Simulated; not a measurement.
# Lanthanum, diamond under PBE: ground state and equation of state, part 2 of 2

What does PBE give for lanthanum in the diamond structure? We relax it, solve it on a dense k-mesh, switch on spin-orbit coupling, then scale the cell to 7 volumes from 88 to 112 % of the relaxed one and try a fit of the equation of state. The k-meshes are 8×8×8 for the relaxation; 13×13×13 for the dense run; 8×8×8 for spin-orbit coupling; 13×13×13 for the volumes.

DFT, PBE, plane waves (420 eV) with PAW, scalar-relativistic. The steps go on from the part before.

## (5) Volume × 0.88

The input, input.yaml:

```yaml
crystal:
  lattice:
    - [0.0, 3.2040292445, 3.2040292445]
    - [3.2040292445, 0.0, 3.2040292445]
    - [3.2040292445, 3.2040292445, 0.0]
  atoms:
    - { symbol: La, position: [0.125, 0.125, 0.125] }
    - { symbol: La, position: [0.875, 0.875, 0.875] }
hamiltonian:
  xc: pbe
  pseudopotentials:
    kind: paw
    paw:
      La: "pseudopotentials/La.paw"
basis:
  ecutwfc: 420
  fft_grid_basis: typed
kpoints:
  mp_grid: { grid: [13, 13, 13], shift: [0, 0, 0] }
magnetization:
  spin_polarized: false
scf:
  occupations: { method: fermi_dirac, width: 0.1 }
output:
  stress: true
```

Log, cut to the lines that bear on the results:

```text
[...]
Pseudopotentials: kind: paw
Pseudopotential: La, paw, valence charge 11, recommended cutoff 420 eV (normal), <dir>
Functional definition: PBE
[...]
Crystal: 2 atoms, lattice volume = 65.784 Å³
Basis set: ecut = 420 eV, 1243 PW (Γ)
Bands: 15, of which v1, the nominal top of the filled ones, is band 11 counted from 1 (10 counted from 0)
Symmetry: 48 space group operations
Space group: Fd-3m (ITA 227), of the structure as read, at distance tolerance 4.0e-5 Å
k-points: 84 of 2197
[...]
SCF iter   1: F=—  HF=-12498.027454 eV  |F-HF|=—  |Δ(HF+E_count)|=         —  Δρ=1.04e-2  dr2=8.36e-2  ethr=1.77e-3  ⟨swp⟩=5.0  Hψ=6572  notcnv=0
[...]
SCF iter   7: F=-12498.008190 eV  HF=-12498.008190 eV  |F-HF|=1.98e-9  |Δ(HF+E_count)|=   9.58e-8  Δρ=2.56e-6  dr2=4.14e-9  ethr=4.55e-10  ⟨swp⟩=4.5  Hψ=4554  notcnv=0
[...]
SCF converged after 7 iterations
Free energy (F): -12498.008190 eV
[...]
E sigma→0 (E₀):  -12497.981863 eV
Entropy (-TS):   -0.052655 eV (-26.328 meV/atom)
Fermi energy:    12.137860 eV
[...]
--- Stress (GPa, compression-positive) ---
        7.943982      -0.000000      -0.000000
       -0.000000       7.943982      -0.000000
       -0.000000       0.000000       7.943982
  P = ⅓ Tr σ = 7.9440 GPa (79.440 kbar)
```

Run time: 13 s. Hardware: 1 thread of an x86-64 CPU, shared host; peak memory 0.56 GiB.

## (6) Volume × 0.92

input.yaml: that of step 5 with these lines changed.

```diff
@@ -2,5 +2,5 @@
   lattice:
-    - [0.0, 3.2040292445, 3.2040292445]
-    - [3.2040292445, 0.0, 3.2040292445]
-    - [3.2040292445, 3.2040292445, 0.0]
+    - [0.0, 3.2518576278, 3.2518576278]
+    - [3.2518576278, 0.0, 3.2518576278]
+    - [3.2518576278, 3.2518576278, 0.0]
   atoms:
```

Log, cut to the lines that bear on the results:

```text
[...]
Pseudopotentials: kind: paw
Pseudopotential: La, paw, valence charge 11, recommended cutoff 420 eV (normal), <dir>
Functional definition: PBE
[...]
Crystal: 2 atoms, lattice volume = 68.774 Å³
Basis set: ecut = 420 eV, 1363 PW (Γ)
Bands: 15, of which v1, the nominal top of the filled ones, is band 11 counted from 1 (10 counted from 0)
Symmetry: 48 space group operations
Space group: Fd-3m (ITA 227), of the structure as read, at distance tolerance 4.1e-5 Å
k-points: 84 of 2197
[...]
SCF iter   1: F=—  HF=-12498.134105 eV  |F-HF|=—  |Δ(HF+E_count)|=         —  Δρ=9.23e-3  dr2=5.39e-2  ethr=1.77e-3  ⟨swp⟩=5.0  Hψ=6555  notcnv=0
[...]
SCF iter   6: F=-12498.123589 eV  HF=-12498.123589 eV  |F-HF|=6.14e-8  |Δ(HF+E_count)|=   3.44e-7  Δρ=1.23e-5  dr2=8.16e-8  ethr=4.55e-10  ⟨swp⟩=3.5  Hψ=6009  notcnv=0
[...]
SCF converged after 6 iterations
Free energy (F): -12498.123589 eV
[...]
E sigma→0 (E₀):  -12498.094520 eV
Entropy (-TS):   -0.058139 eV (-29.069 meV/atom)
Fermi energy:    11.557626 eV
[...]
--- Stress (GPa, compression-positive) ---
        4.569205      -0.000000      -0.000000
       -0.000000       4.569205      -0.000000
        0.000000       0.000000       4.569205
  P = ⅓ Tr σ = 4.5692 GPa (45.692 kbar)
```

Wall time 14 s (1 thread of an x86-64 CPU, shared host); peak memory 0.55 GiB.

## (7) Volume × 0.96

input.yaml: that of step 6 with these lines changed.

```diff
@@ -2,5 +2,5 @@
   lattice:
-    - [0.0, 3.2518576278, 3.2518576278]
-    - [3.2518576278, 0.0, 3.2518576278]
-    - [3.2518576278, 3.2518576278, 0.0]
+    - [0.0, 3.298319014, 3.298319014]
+    - [3.298319014, 0.0, 3.298319014]
+    - [3.298319014, 3.298319014, 0.0]
   atoms:
```

Log, cut to the lines that bear on the results:

```text
[...]
Pseudopotentials: kind: paw
Pseudopotential: La, paw, valence charge 11, recommended cutoff 420 eV (normal), <dir>
Functional definition: PBE
[...]
Crystal: 2 atoms, lattice volume = 71.764 Å³
Basis set: ecut = 420 eV, 1411 PW (Γ)
Bands: 15, of which v1, the nominal top of the filled ones, is band 11 counted from 1 (10 counted from 0)
Symmetry: 48 space group operations
Space group: Fd-3m (ITA 227), of the structure as read, at distance tolerance 4.2e-5 Å
k-points: 84 of 2197
[...]
SCF iter   1: F=—  HF=-12498.189270 eV  |F-HF|=—  |Δ(HF+E_count)|=         —  Δρ=8.46e-3  dr2=3.72e-2  ethr=1.77e-3  ⟨swp⟩=4.9  Hψ=6468  notcnv=0
[...]
SCF iter   7: F=-12498.183616 eV  HF=-12498.183616 eV  |F-HF|=2.58e-9  |Δ(HF+E_count)|=   3.57e-8  Δρ=2.99e-6  dr2=4.16e-9  ethr=4.55e-10  ⟨swp⟩=4.5  Hψ=4642  notcnv=0
[...]
SCF converged after 7 iterations
Free energy (F): -12498.183616 eV
[...]
E sigma→0 (E₀):  -12498.151342 eV
Entropy (-TS):   -0.064547 eV (-32.274 meV/atom)
Fermi energy:    11.019120 eV
[...]
--- Stress (GPa, compression-positive) ---
        1.979616      -0.000000       0.000000
       -0.000000       1.979616       0.000000
        0.000000      -0.000000       1.979616
  P = ⅓ Tr σ = 1.9796 GPa (19.796 kbar)
```

It took 13 s on 1 thread of an x86-64 CPU, shared host; peak memory 0.56 GiB.

## (8) Volume × 1.0

input.yaml: that of step 7 with these lines changed.

```diff
@@ -2,5 +2,5 @@
   lattice:
-    - [0.0, 3.298319014, 3.298319014]
-    - [3.298319014, 0.0, 3.298319014]
-    - [3.298319014, 3.298319014, 0.0]
+    - [0.0, 3.3435070815, 3.3435070815]
+    - [3.3435070815, 0.0, 3.3435070815]
+    - [3.3435070815, 3.3435070815, 0.0]
   atoms:
```

Log, cut to the lines that bear on the results:

```text
[...]
Pseudopotentials: kind: paw
Pseudopotential: La, paw, valence charge 11, recommended cutoff 420 eV (normal), <dir>
Functional definition: PBE
[...]
Crystal: 2 atoms, lattice volume = 74.754 Å³
Basis set: ecut = 420 eV, 1459 PW (Γ)
Bands: 15, of which v1, the nominal top of the filled ones, is band 11 counted from 1 (10 counted from 0)
Symmetry: 48 space group operations
Space group: Fd-3m (ITA 227), of the structure as read, at distance tolerance 4.2e-5 Å
k-points: 84 of 2197
[...]
SCF iter   1: F=—  HF=-12498.204456 eV  |F-HF|=—  |Δ(HF+E_count)|=         —  Δρ=7.99e-3  dr2=2.82e-2  ethr=1.77e-3  ⟨swp⟩=5.0  Hψ=6435  notcnv=0
[...]
SCF iter   7: F=-12498.201363 eV  HF=-12498.201363 eV  |F-HF|=3.39e-9  |Δ(HF+E_count)|=   3.15e-8  Δρ=3.11e-6  dr2=5.82e-9  ethr=4.55e-10  ⟨swp⟩=4.6  Hψ=4731  notcnv=0
[...]
SCF converged after 7 iterations
Free energy (F): -12498.201363 eV
[...]
E sigma→0 (E₀):  -12498.165295 eV
Entropy (-TS):   -0.072136 eV (-36.068 meV/atom)
Fermi energy:    10.516808 eV
[...]
--- Stress (GPa, compression-positive) ---
        0.015403      -0.000000      -0.000000
        0.000000       0.015403      -0.000000
       -0.000000       0.000000       0.015403
  P = ⅓ Tr σ = 0.0154 GPa (0.154 kbar)
```

Run time: 16 s. Hardware: 1 thread of an x86-64 CPU, shared host; peak memory 0.55 GiB.

## (9) Volume × 1.04

input.yaml: that of step 8 with these lines changed.

```diff
@@ -2,5 +2,5 @@
   lattice:
-    - [0.0, 3.3435070815, 3.3435070815]
-    - [3.3435070815, 0.0, 3.3435070815]
-    - [3.3435070815, 3.3435070815, 0.0]
+    - [0.0, 3.3875056414, 3.3875056414]
+    - [3.3875056414, 0.0, 3.3875056414]
+    - [3.3875056414, 3.3875056414, 0.0]
   atoms:
```

Log, cut to the lines that bear on the results:

```text
[...]
Pseudopotentials: kind: paw
Pseudopotential: La, paw, valence charge 11, recommended cutoff 420 eV (normal), <dir>
Functional definition: PBE
[...]
Crystal: 2 atoms, lattice volume = 77.745 Å³
Basis set: ecut = 420 eV, 1471 PW (Γ)
Bands: 15, of which v1, the nominal top of the filled ones, is band 11 counted from 1 (10 counted from 0)
Symmetry: 48 space group operations
Space group: Fd-3m (ITA 227), of the structure as read, at distance tolerance 4.3e-5 Å
k-points: 84 of 2197
[...]
SCF iter   1: F=—  HF=-12498.188665 eV  |F-HF|=—  |Δ(HF+E_count)|=         —  Δρ=7.68e-3  dr2=2.34e-2  ethr=1.77e-3  ⟨swp⟩=5.0  Hψ=6374  notcnv=0
[...]
SCF iter   7: F=-12498.187326 eV  HF=-12498.187326 eV  |F-HF|=1.52e-9  |Δ(HF+E_count)|=   5.06e-8  Δρ=4.00e-6  dr2=1.31e-8  ethr=4.55e-10  ⟨swp⟩=4.7  Hψ=4736  notcnv=0
[...]
SCF converged after 7 iterations
Free energy (F): -12498.187326 eV
[...]
E sigma→0 (E₀):  -12498.146752 eV
Entropy (-TS):   -0.081148 eV (-40.574 meV/atom)
Fermi energy:    10.046006 eV
[...]
--- Stress (GPa, compression-positive) ---
       -1.446098       0.000000       0.000000
       -0.000000      -1.446098      -0.000000
       -0.000000       0.000000      -1.446098
  P = ⅓ Tr σ = -1.4461 GPa (-14.461 kbar)
```

It took 18 s on 1 thread of an x86-64 CPU, shared host; peak memory 0.57 GiB.

## (10) Volume × 1.08

input.yaml: that of step 9 with these lines changed.

```diff
@@ -2,5 +2,5 @@
   lattice:
-    - [0.0, 3.3875056414, 3.3875056414]
-    - [3.3875056414, 0.0, 3.3875056414]
-    - [3.3875056414, 3.3875056414, 0.0]
+    - [0.0, 3.4303900121, 3.4303900121]
+    - [3.4303900121, 0.0, 3.4303900121]
+    - [3.4303900121, 3.4303900121, 0.0]
   atoms:
```

Log, cut to the lines that bear on the results:

```text
[...]
Pseudopotentials: kind: paw
Pseudopotential: La, paw, valence charge 11, recommended cutoff 420 eV (normal), <dir>
Functional definition: PBE
[...]
Crystal: 2 atoms, lattice volume = 80.735 Å³
Basis set: ecut = 420 eV, 1591 PW (Γ)
Bands: 15, of which v1, the nominal top of the filled ones, is band 11 counted from 1 (10 counted from 0)
Symmetry: 48 space group operations
Space group: Fd-3m (ITA 227), of the structure as read, at distance tolerance 4.3e-5 Å
k-points: 84 of 2197
[...]
SCF iter   1: F=—  HF=-12498.150288 eV  |F-HF|=—  |Δ(HF+E_count)|=         —  Δρ=7.45e-3  dr2=2.12e-2  ethr=1.77e-3  ⟨swp⟩=5.0  Hψ=6402  notcnv=0
[...]
SCF iter   7: F=-12498.149922 eV  HF=-12498.149922 eV  |F-HF|=5.91e-9  |Δ(HF+E_count)|=   7.23e-8  Δρ=5.13e-6  dr2=1.75e-8  ethr=4.55e-10  ⟨swp⟩=4.7  Hψ=4948  notcnv=0
[...]
SCF converged after 7 iterations
Free energy (F): -12498.149922 eV
[...]
E sigma→0 (E₀):  -12498.104094 eV
Entropy (-TS):   -0.091654 eV (-45.827 meV/atom)
Fermi energy:    9.602972 eV
[...]
--- Stress (GPa, compression-positive) ---
       -2.501807       0.000000       0.000000
        0.000000      -2.501807       0.000000
        0.000000      -0.000000      -2.501807
  P = ⅓ Tr σ = -2.5018 GPa (-25.018 kbar)
```

Wall time 20 s (1 thread of an x86-64 CPU, shared host); peak memory 0.57 GiB.

## (11) Volume × 1.12

input.yaml: that of step 10 with these lines changed.

```diff
@@ -2,5 +2,5 @@
   lattice:
-    - [0.0, 3.4303900121, 3.4303900121]
-    - [3.4303900121, 0.0, 3.4303900121]
-    - [3.4303900121, 3.4303900121, 0.0]
+    - [0.0, 3.47222816, 3.47222816]
+    - [3.47222816, 0.0, 3.47222816]
+    - [3.47222816, 3.47222816, 0.0]
   atoms:
```

Log, cut to the lines that bear on the results:

```text
[...]
Pseudopotentials: kind: paw
Pseudopotential: La, paw, valence charge 11, recommended cutoff 420 eV (normal), <dir>
Functional definition: PBE
[...]
Crystal: 2 atoms, lattice volume = 83.725 Å³
Basis set: ecut = 420 eV, 1639 PW (Γ)
Bands: 15, of which v1, the nominal top of the filled ones, is band 11 counted from 1 (10 counted from 0)
Symmetry: 48 space group operations
Space group: Fd-3m (ITA 227), of the structure as read, at distance tolerance 4.4e-5 Å
k-points: 84 of 2197
[...]
SCF iter   1: F=—  HF=-12498.095198 eV  |F-HF|=—  |Δ(HF+E_count)|=         —  Δρ=7.24e-3  dr2=2.10e-2  ethr=1.77e-3  ⟨swp⟩=5.0  Hψ=6349  notcnv=0
[...]
SCF iter   7: F=-12498.095958 eV  HF=-12498.095958 eV  |F-HF|=1.32e-8  |Δ(HF+E_count)|=   5.14e-8  Δρ=5.73e-6  dr2=2.48e-8  ethr=4.55e-10  ⟨swp⟩=4.9  Hψ=4975  notcnv=0
[...]
SCF converged after 7 iterations
Free energy (F): -12498.095958 eV
[...]
E sigma→0 (E₀):  -12498.044245 eV
Entropy (-TS):   -0.103426 eV (-51.713 meV/atom)
Fermi energy:    9.184949 eV
[...]
--- Stress (GPa, compression-positive) ---
       -3.233182       0.000000       0.000000
        0.000000      -3.233182      -0.000000
        0.000000      -0.000000      -3.233182
  P = ⅓ Tr σ = -3.2332 GPa (-32.332 kbar)
```

Wall time 16 s (1 thread of an x86-64 CPU, shared host); peak memory 0.58 GiB.

## (12) Fitting the volumes

All volumes keep the relaxed shape and fractional coordinates.

| V (Å³/atom) | E − E₀ (meV/atom) | P from the stress (GPa) | P from the fit (GPa) |
| --- | --- | --- | --- |
| 32.892 | 91.7 | 7.94 | 7.87 |
| 34.387 | 35.4 | 4.57 | 4.40 |
| 35.882 | 7.0 | 1.98 | 1.78 |
| 37.377 | 0.0 | 0.02 | -0.20 |
| 38.872 | 9.3 | -1.45 | -1.69 |
| 40.367 | 30.6 | -2.50 | -2.80 |
| 41.862 | 60.5 | -3.23 | -3.62 |

A third-order Birch-Murnaghan fit gives V₀ = 37.203 Å³/atom, B₀ = 44 GPa and B₀′ = 6.1; it misses no point by more than 0.14 meV/atom.

Fit and stress differ a little: one follows E(σ → 0), the other the smeared free energy.

## (13) What came out

The summary covers parts 1 to 2.

| quantity | value |
| --- | --- |
| space group (spins left aside) | Fd-3m (No. 227) |
| conventional cell | a = 6.687 Å |
| volume | 37.377 Å³/atom |
| shortest distance | 2.896 Å |
| gap on the mesh | none (levels filled in part) |
| relative to dhcp | +1013 meV/atom |
| V₀, B₀, B₀′ | 37.203 Å³/atom, 44 GPa, 6.1 |

**Reading.** The relaxation shrank the cell by 26.0 % in volume. It lies 1013 meV/atom above the element's reference form at the same level (dhcp, from a run of its own), so it is far from stable. Levels at the Fermi energy are filled in part, as in a metal. The total energy of the spin-orbit run lies -5.3 eV/atom from the scalar one, but the two kinds of run don't share a zero of energy: only differences within one kind count. The fitted modulus is 44 GPa. The symmetry was held, so the structure may be unstable against distortions that break it.
